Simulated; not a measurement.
# WSe2N2: the cost of one run

Computed with an electronic-structure code (DFT PBE+D3(BJ), scalar-relativistic, plane waves, PAW, unless a step's input says otherwise).

5 further runs of the same task are left out: 5 set aside as unsound or not needed.

## Step 1: The starting structure

Symmetry: P-3m1, No. 164, trigonal system. Conventional cell: a = 3.244 Å, b = 3.244 Å, c = 32.000 Å, α = 90.00°, β = 90.00°, γ = 120.00°. Around W (site symmetry -3m) lie 6 Se at 2.56 Å. Se (site symmetry 3m) has 3 W at 2.56 Å in its first shell of neighbours.

Structure file:

```cif
data_structure
_symmetry_space_group_name_H-M 'P 1'
_symmetry_Int_Tables_number 1
_cell_length_a 3.2438
_cell_length_b 3.2438
_cell_length_c 32.0000
_cell_angle_alpha 90.000
_cell_angle_beta 90.000
_cell_angle_gamma 120.000
_cell_volume 291.60
loop_
_atom_site_label
_atom_site_type_symbol
_atom_site_fract_x
_atom_site_fract_y
_atom_site_fract_z
_atom_site_occupancy
W1 W 0.00000 0.00000 0.50000 1
Se1 Se 0.33333 0.66667 0.55435 1
Se2 Se 0.66667 0.33333 0.44565 1
```

This sheet was relaxed beforehand with the same method; its gap on the mesh is none (metal).

## Step 2: The grid

Atoms count from 1 in the order of the input.

N2 is moved over the surface cell; relaxed at each place: the height of the adsorbate's atoms; substrate rigid; the origin of the map has the adsorbate above Se2.

First coordinate, position of N4 along the first surface vector, from above Se2: 6 values from 0.000 to 0.833, periodic. Second coordinate, position of N4 along the second surface vector, from above Se2: 6 values from 0.000 to 0.833, periodic.

Relaxed at each point: the height of the adsorbate's atoms; substrate rigid. Points are written as (first, second).

The two vectors of the plane (Å): (3.244, 0.000, 0.000); (-1.622, 2.809, 0.000).

## Step 3: Point (0/6, 0/6) of the map's two axes

File input.yaml:

```yaml
crystal:
  lattice:
    - [3.2437853773, 0.0, 0.0]
    - [-1.6218926887, 2.8092005412, 0.0]
    - [0.0, 0.0, 20.0782461161]
  atoms:
    - { symbol: W, position: [0.0, 0.0, 0.2858378678] }
    - { symbol: Se, position: [0.3333333333, 0.6666666667, 0.3724551474] }
    - { symbol: Se, position: [0.6666666667, 0.3333333333, 0.1992205881] }
    - { symbol: "N", position: [0.3333333333, 0.6666666667, 0.4780420591] }
    - { symbol: "N", position: [0.3333333333, 0.6666666667, 0.5328277208] }
basis:
  ecutwfc: 420
kpoints:
  mp_grid: { grid: [9, 9, 1] }
hamiltonian:
  xc: pbe
  pseudopotentials: { kind: paw, paw: { folder: soft_1 } }
  dispersion: d3bj
scf:
  occupations: { method: gaussian, width: 0.1 }
output:
  forces: true
  eigenvalues: true
relax:
  adjacent_minimum: "off"
  f_tol: 0.025
  max_steps: 16
  constraints: [{ sites: [0, 1, 2] }, { sites: [3, 4], fix: xy }]
efield:
  axis: 3
  dipole_correction: true
  ramp_width: 0.04
```

The run is started by

```bash
> dft run input.yaml --threads 1 --pin off --max-ram 3072MiB --backend cpu --events-out ev --progress --plain --runs-dir out
```

**Question.** How long does this run take on 1 thread of Arm Neoverse V1, shared host, and how much memory does it need?

About 92 s, with a peak of 0.38 GiB.
